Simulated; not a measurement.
# PaBr3 (ReO3 type): how the settings move a single-point run

Question: which choices in the input matter for PaBr3 (ReO3 type)?

Method: reference: DFT PBE+U, scalar-relativistic, plane waves, PAW.

7 further runs of the same task are left out: 7 that didn't finish.

### Step 1. The system as given

Symmetry: Pm-3m, No. 221, cubic system. The conventional cell has a = 5.911 Å, b = 5.911 Å, c = 5.911 Å, α = 90.00°, β = 90.00°, γ = 90.00°. Pa (site symmetry m-3m) has 6 Br at 2.96 Å as nearest neighbours. Br (site symmetry 4/mmm) is surrounded by 2 Pa at 2.96 Å.

As a file:

```xyz
4
Lattice="5.9112 0.0000 0.0000 0.0000 5.9112 0.0000 0.0000 0.0000 5.9112" Properties=species:S:1:pos:R:3 pbc="T T T"
Pa    0.0000    0.0000    0.0000
Br    2.9556    0.0000    0.0000
Br    0.0000    0.0000    2.9556
Br    0.0000    2.9556    0.0000
```

### Step 2. The reference run

input.yaml reads:

```yaml
crystal:
  lattice:
    - [5.9111786923, 0.0, 0.0]
    - [0.0, 5.9111786923, 0.0]
    - [0.0, 0.0, 5.9111786923]
  atoms:
    - { symbol: Pa, position: [0.0, 0.0, 0.0], spin: 1.96 }
    - { symbol: Br, position: [0.5, 0.0, 0.0] }
    - { symbol: Br, position: [0.0, 0.0, 0.5] }
    - { symbol: Br, position: [0.0, 0.5, 0.0] }
basis:
  ecutwfc: 420
  ecutrho_ratio: 4
kpoints:
  mp_grid: { grid: [4, 4, 4] }
  band_path:
    path:
      - [[0.0, 0.0, 0.0], [0.0, 0.5, 0.0], [0.5, 0.5, 0.0], [0.0, 0.0, 0.0], [0.5, 0.5, 0.5], [0.0, 0.5, 0.0]]
      - [[0.5, 0.5, 0.5], [0.5, 0.5, 0.0]]
    npoints: 14
hamiltonian:
  xc: pbe
  hubbard: { sites: [{ species: Pa, l: f, u_eff: 3.0 }] }
scf:
  occupations: { method: gaussian, width: 0.05 }
  lower_state_search: "off"
  n_extra_bands: 20
output:
  forces: true
  stress: true
  eigenvalues: true
  populations: true
  hubbard: { sites: [{ species: Pa, l: f }] }
  dos: { projected: true, de: 0.02, nscf_kmesh: { grid: [6, 6, 6] } }
  bader: true
  write_density: true
  write_potential: true
  elf: true
  volumetric_format: npy
magnetization:
  spin_polarized: true
checkpoint:
  read: start.run
  write: ck
  compress: false
  write_wavefunctions: false
  write_every: 100000
```

Started as:

```
$ dft run input.yaml --threads 2 --pin off --max-ram 3072MiB --backend cpu --events-out ev --progress --plain --runs-dir out
```

From the output:

```text
[...]
Basis set: ecut = 420 eV, 3959 PW (Γ), exchange–correlation on 80×80×80 points (8 copies of the dense FFT grid, shifted against one another)
[...]
k-points: 18 of 64
[...]
SCF iter   1: F=—  HF=-22001.539946 eV  |F-HF|=—  |Δ(HF+E_count)|=         —  Δρ=9.16e-7 (↑9.16e-7 ↓3.08e-7)  dr2=1.40e-9  dr2_m=5.56e-10  M=2.000 μB ∫|m|=2.112 μB  β_m=0.30  ethr=9.42e-8  ⟨swp⟩=4.3  Hψ=11703  notcnv=0
[...]
preconditioner: auto → Resta (q_TF=auto, 2.020 Å⁻¹)  ε∞=2.4  [insulator: Δε(μ)=1.012 eV  Ē_g=10.986 eV  σ=0.050 eV  W_gap=1.00  n_scr=26 (ndim 8)  ℏωp=13.2 eV  f_vac=0.281  D(μ)=0.00/eV (n_scr^D=0)  ε∞_Penn≈2.4]
[...]
SCF iter   2: F=-22001.539946 eV  HF=-22001.539946 eV  |F-HF|=1.42e-9  |Δ(HF+E_count)|=   6.51e-8  Δρ=8.14e-7 (↑8.14e-7 ↓2.80e-7)  dr2=1.23e-9  dr2_m=4.36e-10  M=2.000 μB ∫|m|=2.112 μB  ethr=4.13e-12  ⟨swp⟩=13.3  Hψ=7596  notcnv=0
[...]
SCF converged after 2 iterations
Magnetization: 2.0000 μB (18.0000 up, 16.0000 down)
[...]
Free energy (F): -22001.539946 eV
[...]
E sigma→0 (E₀):  -22001.539946 eV
Fermi energy:    3.021957 eV
[...]
  P = ⅓ Tr σ = 0.0003 GPa (0.003 kbar)
[...]
```

Run time: 84 s. Hardware: 2 threads of Arm Neoverse N1, shared host; peak memory 1.1 GiB.

### Step 3. A further run, with the input changed

input.yaml reads:

```yaml
crystal:
  lattice:
    - [5.9111786923, 0.0, 0.0]
    - [0.0, 5.9111786923, 0.0]
    - [0.0, 0.0, 5.9111786923]
  atoms:
    - { symbol: Pa, position: [0.0, 0.0, 0.0], spin: 2.0 }
    - { symbol: Br, position: [0.5, 0.0, 0.0] }
    - { symbol: Br, position: [0.0, 0.0, 0.5] }
    - { symbol: Br, position: [0.0, 0.5, 0.0] }
basis:
  ecutwfc: 420
  ecutrho_ratio: 4
kpoints:
  mp_grid: { grid: [4, 4, 4] }
hamiltonian:
  xc: pbe
  hubbard: { sites: [{ species: Pa, l: f, u_eff: 8.0 }], double_counting: fll }
scf:
  occupations: { method: gaussian, width: 0.05 }
output:
  forces: true
  stress: true
magnetization:
  spin_polarized: true
```

Started as:

```
$ dft run input.yaml --threads 2 --pin off --max-ram 3072MiB --backend cpu --events-out ev --progress --plain --runs-dir out
```

Log:

```text
Warning: RAYON_NUM_THREADS=2 ignored (pool sized by the plan → 2); use --threads N
Pa: projections on atomic orbitals take those of the free atom [Xe 4f14 5d10] 5f2 6s2 6p6 6d1 7s2, of charge +0.00 (hamiltonian.pseudopotentials.projection_atoms); the dataset's partial waves leave at most 6.5e-5 of an orbital's norm unspanned inside its sphere
Br: projections on atomic orbitals take those of the free atom [Ar 3d10] 4s2 4p5, of charge +0.00 (hamiltonian.pseudopotentials.projection_atoms); the dataset's partial waves leave at most 2.8e-6 of an orbital's norm unspanned inside its sphere
band count auto-derived: 27, from the close of a first SCF at 22 (N_el = 34.0; filled up to band 17; 22 by the electrons, moments and atoms)
Engine: dft, aarch64-unknown-linux-gnu
Pseudopotentials: kind: paw
Pseudopotential: Pa, paw, valence charge 13, recommended cutoff 420 eV (normal), Pa.paw
Pseudopotential: Br, paw, valence charge 7, recommended cutoff 420 eV (normal), Br.paw
Functional definition: PBE
  parameter kappa = 0.804
  parameter beta = 0.06672455060314922
  exchange = pbe_x(kappa = kappa, mu = beta*pi^2/3)
  correlation = pbe_c(beta = beta)
Crystal: 4 atoms, lattice volume = 206.549 Å³
Basis set: ecut = 420 eV, 3959 PW (Γ), exchange–correlation on 80×80×80 points (8 copies of the dense FFT grid, shifted against one another)
Bands: 22, of which v1, the nominal top of the filled ones, is band 17 counted from 1 (16 counted from 0)
Symmetry: 48 space group operations
Space group: Pm-3m (ITA 221), of the structure as read, at distance tolerance 5.9e-5 Å
Magnetic group: BNS 221.92 (UNI 1594), of the structure as read, at distance tolerance 5.9e-5 Å
k-points: 10 of 64
Non-local potential: Pa, projectors of the file, l = 0: 3, l = 1: 2, l = 2: 2, l = 3: 3
Non-local potential: Br, projectors of the file, l = 0: 2, l = 1: 2, l = 2: 2
PAW form: soft (Blöchl's): semilocal exchange-correlation on the pseudo side does not see the compensation charge
PAW one-centre angular grid: Pa, 590 points (default); XC on 64 Gauss nodes
PAW one-centre angular grid: Br, 110 points (default); XC on 64 Gauss nodes
Initial density: superposition of atomic densities (chi_scale 0.1, normalization cell, long waves kept (reshape's long-wave potential 0.01 eV rms))
Starting moments: Σ|m| = 2 μB on 1 of 4 sites
Initial wavefunctions: pseudopotential atomic-orbital guess
Functional: x = pbe(κ = 0.804, μ = 0.2195149727645171), c = pbe(β = 0.06672455060314922)
iter 1 solved again at ethr=1.90e-3 eV; its pass at ethr=3.10e-3 eV (dr2=6.46e-1 eV) is discarded
SCF iter   1: F=—  HF=-21996.388989 eV  |F-HF|=—  |Δ(HF+E_count)|=         —  Δρ=1.32e-2 (↑1.32e-2 ↓1.25e-2)  dr2=6.44e-1  dr2_m=2.25e-1  M=2.000 μB ∫|m|=2.249 μB  β_m=1.00  ethr=1.90e-3  ⟨swp⟩=1.0  Hψ=2624  notcnv=0
preconditioner: auto → none  [metal: Δε(μ)=0.025 eV  Ē_g=4.889 eV  σ=0.050 eV  W_gap=0.28  n_scr=26 (ndim 8)  ℏωp=11.6 eV  f_vac=0.249  D(μ)=21.09/eV (n_scr^D=256)  sad-step TF]
SCF iter   2: F=—  HF=-21996.520816 eV  |F-HF|=—  |Δ(HF+E_count)|=   1.32e-1  Δρ=7.11e-3 (↑7.11e-3 ↓4.76e-3)  dr2=2.24e-1  dr2_m=1.69e-2  M=1.996 μB ∫|m|=2.250 μB  β_m=0.30  ethr=1.89e-3  ⟨swp⟩=2.5  Hψ=732  notcnv=0  defer=1
SCF iter   3: F=—  HF=-21996.964709 eV  |F-HF|=—  |Δ(HF+E_count)|=   4.44e-1  Δρ=1.36e-2 (↑1.36e-2 ↓2.72e-3)  dr2=6.56e-1  dr2_m=7.53e-2  M=2.000 μB ∫|m|=2.298 μB  β_m=1.00  ethr=6.58e-4  ⟨swp⟩=2.8  Hψ=750  notcnv=0
SCF iter   4: F=—  HF=-21997.507581 eV  |F-HF|=—  |Δ(HF+E_count)|=   5.43e-1  Δρ=9.84e-3 (↑9.84e-3 ↓2.80e-3)  dr2=3.89e-1  dr2_m=2.46e-2  M=2.000 μB ∫|m|=2.267 μB  β_m=1.00  ethr=6.58e-4  ⟨swp⟩=4.0  Hψ=1321  notcnv=0  defer=6
SCF iter   5: F=—  HF=-21997.943025 eV  |F-HF|=—  |Δ(HF+E_count)|=   4.35e-1  Δρ=1.33e-2 (↑1.33e-2 ↓2.71e-3)  dr2=6.68e-1  dr2_m=5.42e-2  M=2.000 μB ∫|m|=2.267 μB  β_m=1.00  ethr=6.58e-4  ⟨swp⟩=2.9  Hψ=696  notcnv=0  defer=14
SCF iter   6: F=—  HF=-21998.158846 eV  |F-HF|=—  |Δ(HF+E_count)|=   2.16e-1  Δρ=3.71e-3 (↑3.71e-3 ↓1.90e-3)  dr2=7.36e-2  dr2_m=1.92e-3  M=2.000 μB ∫|m|=2.219 μB  β_m=1.00  ethr=6.58e-4  ⟨swp⟩=3.8  Hψ=1098  notcnv=0  defer=13
SCF iter   7: F=—  HF=-21998.368597 eV  |F-HF|=—  |Δ(HF+E_count)|=   2.10e-1  Δρ=4.10e-3 (↑4.10e-3 ↓1.32e-3)  dr2=7.20e-2  dr2_m=3.91e-3  M=2.000 μB ∫|m|=2.229 μB  β_m=1.00  ethr=2.16e-4  ⟨swp⟩=2.2  Hψ=530  notcnv=0  defer=16
SCF iter   8: F=—  HF=-21998.467965 eV  |F-HF|=—  |Δ(HF+E_count)|=   9.94e-2  Δρ=2.57e-3 (↑2.57e-3 ↓7.17e-4)  dr2=3.12e-2  dr2_m=1.70e-3  M=2.000 μB ∫|m|=2.206 μB  β_m=0.30  ethr=2.12e-4  ⟨swp⟩=3.9  Hψ=1008  notcnv=0  defer=16
SCF iter   9: F=—  HF=-21998.518181 eV  |F-HF|=—  |Δ(HF+E_count)|=   5.02e-2  Δρ=7.25e-4 (↑7.25e-4 ↓4.74e-4)  dr2=3.48e-3  dr2_m=4.56e-5  M=2.000 μB ∫|m|=2.226 μB  β_m=1.00  ethr=9.18e-5  ⟨swp⟩=2.3  Hψ=560  notcnv=0  defer=15
[... 5 lines left out ...]
spin-set hold released at iteration 13 (site moments contracting): the magnetisation degrees of freedom join the quasi-Newton model from the next iteration; the mixer history was flushed
[... 5 lines left out ...]
SCF 1, on 22 bands, converged in 18 iterations: F = -21998.595616 eV; the run's SCF on all bands comes behind
The result of the SCF on 22 bands, without a stress, told ahead of the SCF on all bands, whose result is the run's:
SCF converged after 18 iterations
Magnetization: 2.0000 μB (18.0000 up, 16.0000 down)
Absolute magnetization: 2.2715 μB (∫|ρ↑−ρ↓|, with the PAW one-centre terms)
Spin contamination: 0.0485 ħ² per cell (⟨S²⟩ above its minimum at these occupations)
Per-site moments (μB) at R_I (Å): [(1.8262537809814587, 1.219180605286875), (-0.0374666536710713, 1.219180605286875), (-0.037466653671071486, 1.219180605286875), (-0.0374666536710714, 1.219180605286875)]
Free energy (F): -21998.595616 eV
Harris-Foulkes:  -21998.595616 eV  (|F-HF|=4.55e-9)
Internal energy: -21998.586699 eV  (E = F + TS)
E sigma→0 (E₀):  -21998.591157 eV
Entropy (-TS):   -0.008917 eV (-2.229 meV/atom)
Fermi energy:    2.283635 eV
--- Per-component energies (eV) ---
  E_band       = -263.640577
  E_kinetic    = 643.079121
  E_local      = -2245.935712  (includes V_loc(G=0)·N_el)
  E_nonlocal   = 428.095369
  E_hartree    = 773.830721
  E_xc         = -1019.182926
  E_vxc        = -476.672835  (∫ρ·V_xc dr)
  E_hubbard    = 3.068169  (on-site DFT+U / exact-exchange correction)
  E_vhub       = -2.671547  (the Hubbard potential's part of the band-sum identity)
  E_paw        = -19217.104382  (= ΣΔE_a)
  E_vpaw       = -157.192021  (= ΣTr[D̂ρ^β])
  E_aug_tail   = 0.000007  (compensation charges beyond the density's cutoff)
  E_ewald      = -1364.437065
  E_smearing   = -0.008917  (= −TS)
  E_closure    = -0.000000  (closes the sum)
  Σ components = -21998.595616   (vs F -21998.595616, Δ=0.00e0)
--- Forces (eV/Å), atoms counted from 1 ---
  atom   1  Pa    -0.00000000     0.00000000     0.00000000
  atom   2  Br     0.00000000    -0.00000000     0.00000000
  atom   3  Br     0.00000000     0.00000000    -0.00000000
  atom   4  Br     0.00000000    -0.00000000     0.00000000
  max |Σ_I F_I| component: 1.28e-29 eV/Å
--- Band table (eV; the first three rows and the last of 20) ---
  k-point 0 ↑: bands = ["-39.2220", "-16.2169", "-16.2169", "-16.2169", "-12.9931", "-12.8250", "-12.8250", "-1.2108", "-1.2108", "-1.2108", "-0.6479", "-0.6479", "-0.6479", "-0.3835", "-0.3835", "-0.3835", "2.4937", "2.4937", "2.4937", "3.5675", "3.5675", "3.5675"]
  k-point 1 ↑: bands = ["-39.2219", "-16.3190", "-16.2163", "-16.2163", "-12.9468", "-12.8244", "-12.6044", "-1.9629", "-1.1756", "-1.1756", "-0.7216", "-0.7216", "-0.6825", "-0.6540", "-0.4580", "-0.4580", "2.3325", "2.3325", "2.4950", "3.5847", "4.1947", "4.1947"]
  k-point 2 ↑: bands = ["-39.2219", "-16.4103", "-16.2156", "-16.2156", "-12.9369", "-12.8239", "-12.3448", "-2.6780", "-1.1145", "-1.1145", "-0.8498", "-0.8498", "-0.7500", "-0.7163", "-0.4942", "-0.4942", "2.2476", "2.2476", "2.4963", "3.6022", "4.8325", "4.8325"]
  k-point 9 ↓: bands = ["-38.1512", "-15.6300", "-15.6300", "-15.6300", "-12.2571", "-12.2571", "-12.2571", "-2.9596", "-2.3760", "-2.3760", "-1.5035", "-1.5035", "-1.5035", "-0.0074", "-0.0074", "-0.0074", "6.4577", "6.4577", "6.4577", "7.0788", "7.4945", "7.4945"]
Bands: 27, of which v1, the nominal top of the filled ones, is band 17 counted from 1 (16 counted from 0)
Initial density: handed on by an earlier stage of this run
Starting moments: Σ|m| = 2 μB on 1 of 4 sites; this step starts from the density that it was given
iter 1 solved again at ethr=8.24e-8 eV; its pass at ethr=3.10e-3 eV (dr2=2.80e-5 eV) is discarded
SCF iter   1: F=—  HF=-21998.595616 eV  |F-HF|=—  |Δ(HF+E_count)|=         —  Δρ=1.45e-6 (↑1.06e-6 ↓1.45e-6)  dr2=9.72e-9  dr2_m=1.48e-9  M=2.000 μB ∫|m|=2.273 μB  β_m=0.30  ethr=8.24e-8  ⟨swp⟩=4.1  Hψ=4682  notcnv=0
preconditioner: auto → none  [metal: Δε(μ)=0.046 eV  Ē_g=9.952 eV  σ=0.050 eV  W_gap=0.46  n_scr=26 (ndim 8)  ℏωp=13.2 eV  f_vac=0.281  D(μ)=7.13/eV (n_scr^D=56)]
SCF iter   2: F=-21998.595616 eV  HF=-21998.595616 eV  |F-HF|=1.53e-10  |Δ(HF+E_count)|=   1.30e-8  Δρ=7.82e-7 (↑7.53e-7 ↓7.82e-7)  dr2=2.12e-9  dr2_m=8.44e-10  M=2.000 μB ∫|m|=2.273 μB  ethr=2.86e-11  ⟨swp⟩=9.3  Hψ=2567  notcnv=0
SCF 2 converged in 2 iterations: F = -21998.595616 eV  dr2 = 2.12e-9
Symmetry: 16 space group operations
k-points: 18 of 64
Initial density: read from a saved state, or passed on in memory by an earlier SCF of this step, an earlier step, the calling program or the single point that the run made first
SCF iter   1: F=—  HF=-22000.970917 eV  |F-HF|=—  |Δ(HF+E_count)|=         —  Δρ=1.23e-2 (↑1.23e-2 ↓2.03e-6)  dr2=9.21e-2  dr2_m=7.11e-2  M=2.000 μB ∫|m|=2.142 μB  ethr=2.94e-6  ⟨swp⟩=1.0  Hψ=8413  notcnv=0
preconditioner: auto → Resta (q_TF=auto, 2.020 Å⁻¹)  ε∞=2.3  [insulator: Δε(μ)=2.859 eV  Ē_g=12.683 eV  σ=0.050 eV  W_gap=1.00  n_scr=26 (ndim 8)  ℏωp=14.6 eV  f_vac=0.281  D(μ)=0.00/eV (n_scr^D=0)  ε∞_Penn≈2.3]
spin=Collinear: Resta preconditioning applied to the charge; magnetization (m = ρ↑ − ρ↓) channel mixes plain (no charge-response kernel on spin).
SCF iter   2: F=—  HF=-22001.057053 eV  |F-HF|=—  |Δ(HF+E_count)|=         —  Δρ=9.15e-4 (↑7.42e-4 ↓9.15e-4)  dr2=1.90e-3  dr2_m=6.59e-4  M=2.000 μB ∫|m|=2.124 μB  ethr=2.94e-6  ⟨swp⟩=1.0  Hψ=5515  notcnv=0
SCF iter   3: F=—  HF=-22001.063624 eV  |F-HF|=—  |Δ(HF+E_count)|=   6.57e-3  Δρ=3.52e-4 (↑3.52e-4 ↓1.78e-4)  dr2=5.07e-4  dr2_m=5.58e-5  M=2.000 μB ∫|m|=2.118 μB  ethr=2.94e-6  ⟨swp⟩=1.1  Hψ=3047  notcnv=0
SCF iter   4: F=—  HF=-22001.064588 eV  |F-HF|=—  |Δ(HF+E_count)|=   9.64e-4  Δρ=8.31e-5 (↑8.31e-5 ↓6.95e-5)  dr2=4.41e-5  dr2_m=1.41e-6  M=2.000 μB ∫|m|=2.120 μB  ethr=1.49e-6  ⟨swp⟩=1.0  Hψ=2792  notcnv=0
SCF iter   5: F=—  HF=-22001.064584 eV  |F-HF|=—  |Δ(HF+E_count)|=   3.34e-6  Δρ=2.04e-5 (↑2.04e-5 ↓1.24e-5)  dr2=2.38e-6  dr2_m=9.96e-8  M=2.000 μB ∫|m|=2.120 μB  ethr=1.30e-7  ⟨swp⟩=1.0  Hψ=2621  notcnv=0
SCF iter   6: F=—  HF=-22001.064584 eV  |F-HF|=—  |Δ(HF+E_count)|=   4.98e-7  Δρ=4.44e-6 (↑4.44e-6 ↓1.72e-6)  dr2=1.02e-7  dr2_m=6.13e-9  M=2.000 μB ∫|m|=2.120 μB  ethr=7.01e-9  ⟨swp⟩=1.0  Hψ=2515  notcnv=0
SCF iter   7: F=-22001.064584 eV  HF=-22001.064584 eV  |F-HF|=3.78e-10  |Δ(HF+E_count)|=   5.67e-8  Δρ=8.23e-7 (↑8.23e-7 ↓4.83e-7)  dr2=3.04e-9  dr2_m=3.27e-10  M=2.000 μB ∫|m|=2.120 μB  ethr=2.94e-10  ⟨swp⟩=1.0  Hψ=2646  notcnv=0
SCF converged after 20 iterations (18 of them on 22 bands)
Magnetization: 2.0000 μB (18.0000 up, 16.0000 down)
Absolute magnetization: 2.2715 μB (∫|ρ↑−ρ↓|, with the PAW one-centre terms)
Spin contamination: 0.0485 ħ² per cell (⟨S²⟩ above its minimum at these occupations)
Per-site moments (μB) at R_I (Å): [(1.826252427031222, 1.219180605286875), (-0.03746808837569435, 1.219180605286875), (-0.037468088375693924, 1.219180605286875), (-0.03746808837569392, 1.219180605286875)]
Free energy (F): -21998.595616 eV
Harris-Foulkes:  -21998.595616 eV  (|F-HF|=1.53e-10)
Internal energy: -21998.586699 eV  (E = F + TS)
E sigma→0 (E₀):  -21998.591157 eV
Entropy (-TS):   -0.008917 eV (-2.229 meV/atom)
Fermi energy:    2.283675 eV
--- Per-component energies (eV) ---
  E_band       = -263.639356
  E_kinetic    = 643.078375
  E_local      = -2245.933719  (includes V_loc(G=0)·N_el)
  E_nonlocal   = 428.094650
  E_hartree    = 773.829722
  E_xc         = -1019.182614
  E_vxc        = -476.672497  (∫ρ·V_xc dr)
  E_hubbard    = 3.068169  (on-site DFT+U / exact-exchange correction)
  E_vhub       = -2.671574  (the Hubbard potential's part of the band-sum identity)
  E_paw        = -19217.104223  (= ΣΔE_a)
  E_vpaw       = -157.191888  (= ΣTr[D̂ρ^β])
  E_aug_tail   = 0.000007  (compensation charges beyond the density's cutoff)
  E_ewald      = -1364.437065
  E_smearing   = -0.008917  (= −TS)
  E_closure    = 0.000000  (closes the sum)
  Σ components = -21998.595616   (vs F -21998.595616, Δ=0.00e0)
--- Forces (eV/Å), atoms counted from 1 ---
  atom   1  Pa    -0.00000000     0.00000000     0.00000000
  atom   2  Br    -0.00000000    -0.00000000     0.00000000
  atom   3  Br     0.00000000    -0.00000000     0.00000000
  atom   4  Br     0.00000000     0.00000000     0.00000000
  max |Σ_I F_I| component: 8.43e-30 eV/Å
--- Stress (GPa, compression-positive) ---
        0.338601       0.000000       0.000000
        0.000000       0.338601      -0.000000
        0.000000       0.000000       0.338601
  P = ⅓ Tr σ = 0.3386 GPa (3.386 kbar)
--- Band table (eV; the first three rows and the last of 20) ---
  k-point 0 ↑: bands = ["-39.2220", "-16.2169", "-16.2169", "-16.2169", "-12.9930", "-12.8250", "-12.8250", "-1.2108", "-1.2108", "-1.2108", "-0.6479", "-0.6479", "-0.6479", "-0.3835", "-0.3835", "-0.3835", "2.4938", "2.4938", "2.4938", "3.5675", "3.5675", "3.5675", "4.5983", "5.0989", "5.0989", "6.6519", "8.2950"]
  k-point 1 ↑: bands = ["-39.2219", "-16.3190", "-16.2162", "-16.2162", "-12.9467", "-12.8244", "-12.6044", "-1.9629", "-1.1755", "-1.1755", "-0.7216", "-0.7216", "-0.6824", "-0.6540", "-0.4580", "-0.4580", "2.3326", "2.3326", "2.4950", "3.5848", "4.1947", "4.1947", "4.8709", "5.1111", "6.2506", "7.3386", "8.1353"]
  k-point 2 ↑: bands = ["-39.2219", "-16.4103", "-16.2156", "-16.2156", "-12.9368", "-12.8238", "-12.3447", "-2.6779", "-1.1145", "-1.1145", "-0.8498", "-0.8498", "-0.7500", "-0.7163", "-0.4942", "-0.4942", "2.2476", "2.2476", "2.4963", "3.6023", "4.8325", "4.8325", "5.0106", "5.1224", "7.1576", "7.4994", "8.0009"]
  k-point 9 ↓: bands = ["-38.1511", "-15.6300", "-15.6300", "-15.6300", "-12.2570", "-12.2570", "-12.2570", "-2.9595", "-2.3760", "-2.3760", "-1.5034", "-1.5034", "-1.5034", "-0.0074", "-0.0074", "-0.0074", "6.4577", "6.4577", "6.4577", "7.0788", "7.4945", "7.4945", "7.4945", "8.7580", "8.7580", "8.7580", "8.8372"]
Occupation matrices written to <dir>
Error: SIGTERM received: cancelled ahead of the end of the searches for a lower state and the checks behind the self-consistent cycle: the result that stood is reported, with what was made of it, and may lie above the state on which the run would have ended. A resume of <dir> goes on from the state saved last, or from a result that was left at `state.next`, and makes the searches and checks that nothing else bars: give the resume the same folder of runs
Name the folder of runs with --runs-dir
```

Wall time 77 s (2 threads of Arm Neoverse N1, shared host).

### Step 4. Diagnosis

The clock ran out. Its main SCF had converged; what was cut off is the work after it.

[end of part 1 of 2]
